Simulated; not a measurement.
Runs of the program on Ba2Tl5V3O12. It takes space group P-4 (No. 81, tetragonal). Conventional cell: a = 6.545 Å, b = 6.545 Å, c = 13.575 Å, α = 90.00°, β = 90.00°, γ = 90.00°. Ba (site symmetry 2) has 8 O at 2.82 to 2.88 Å as nearest neighbours. V (site symmetry -4) is surrounded by 4 O at 1.73 Å. Around V (site symmetry -4) lie 4 O at 1.74 Å. Around V (site symmetry -4) lie 4 O at 1.73 Å. Tl (site symmetry 2) has 4 O at 2.65 to 2.67 Å as nearest neighbours. Around Tl (site symmetry 2) lie 4 O at 2.69 Å. Around Tl (site symmetry -4) lie 4 O at 3.29 Å and 4 Tl at 3.30 Å. O (site symmetry 1) is surrounded by 1 V at 1.73 Å. The cell was built by a generator and needn't be a form met in nature.

```csv
task,level,potentials or basis,cell,k mesh,cutoff (eV),points for each segment of the path,gap on the mesh (eV),pressure (GPa),moment (μB),relaxed volume (Å³/atom),largest force (eV/Å)
single point,PBE,built-in PAW earlier set,as given,4 × 4 × 2,930,-,0.96,0.0,0.00,-,0.01
band structure,revPBE,built-in PAW,as given,4 × 4 × 2,420,10,0.98,1.3,0.00,-,0.18
relaxation of cell and atoms,PBE+D3(BJ)-ATM,built-in PAW,relaxed,3 × 3 × 2,420,-,0.80,0.0,0.00,21.33,-
relaxation of cell and atoms,revPBE,built-in PAW,relaxed,3 × 3 × 2,420,-,0.67,0.0,0.00,(a),-
single point,PBE,built-in PAW,"atoms moved at random, drawn with an rms of 0.05 Å",4 × 4 × 2,420,-,0.90,-0.1,0.00,-,3.61
relaxation of cell and atoms,r2SCAN+rVV10,built-in PAW,relaxed,3 × 3 × 2,500,-,1.15,0.0,0.00,(b),0.01
single point,PBE,built-in PAW,as given,4 × 4 × 2,420,-,0.96,0.0,0.00,-,-
```

Alike in all rows: spin collinear, ferromagnetic start; smearing fermi-dirac 0.05 eV.

**Question.** Fill in the values left out.

**Answer.** (a) 30.23; (b) 20.17.

Caveats: spin-orbit coupling is left out, which as a rule narrows the gap of such compounds by several tenths of an eV; the starting moments weren't kept; the PAW data sets come from PBE, with cores solved anew for the run's functional, which leaves a small shift of forces and pressure (some runs); odd divisions of the mesh miss points on the zone boundary, where band edges often lie, so the gap on the mesh can be too wide (some runs); the plane-wave basis is chosen anew once the cell has moved, so the energies of steps on either side of that aren't comparable (some runs); the volume moved by over 15 % (some runs); the magnetic or orbital state may not be the lowest (some runs).

A k mesh can miss the band edges, and the runs leave out spin-orbit coupling on Ba, Tl.

The runs don't all hold the same shells in valence.

Run times: 7 timed runs behind this (inputs of 22 atoms) needed 45 s to 11 min of wall time each (median 5.5 min), on 8 threads of Arm Neoverse V1 or Arm Neoverse V2. Among them: PBE single point (3 runs), 45 s to 3.3 min each; revPBE band structure, 5.5 min; revPBE cell relaxation, 9.2 min. Launch command: `dft run input.yaml --threads 8 --pin off --max-ram 20480MiB --backend cpu --events-out ev --progress --plain --runs-dir out`. This isn't a like-for-like benchmark. The hosts were shared, and the program was a development build.
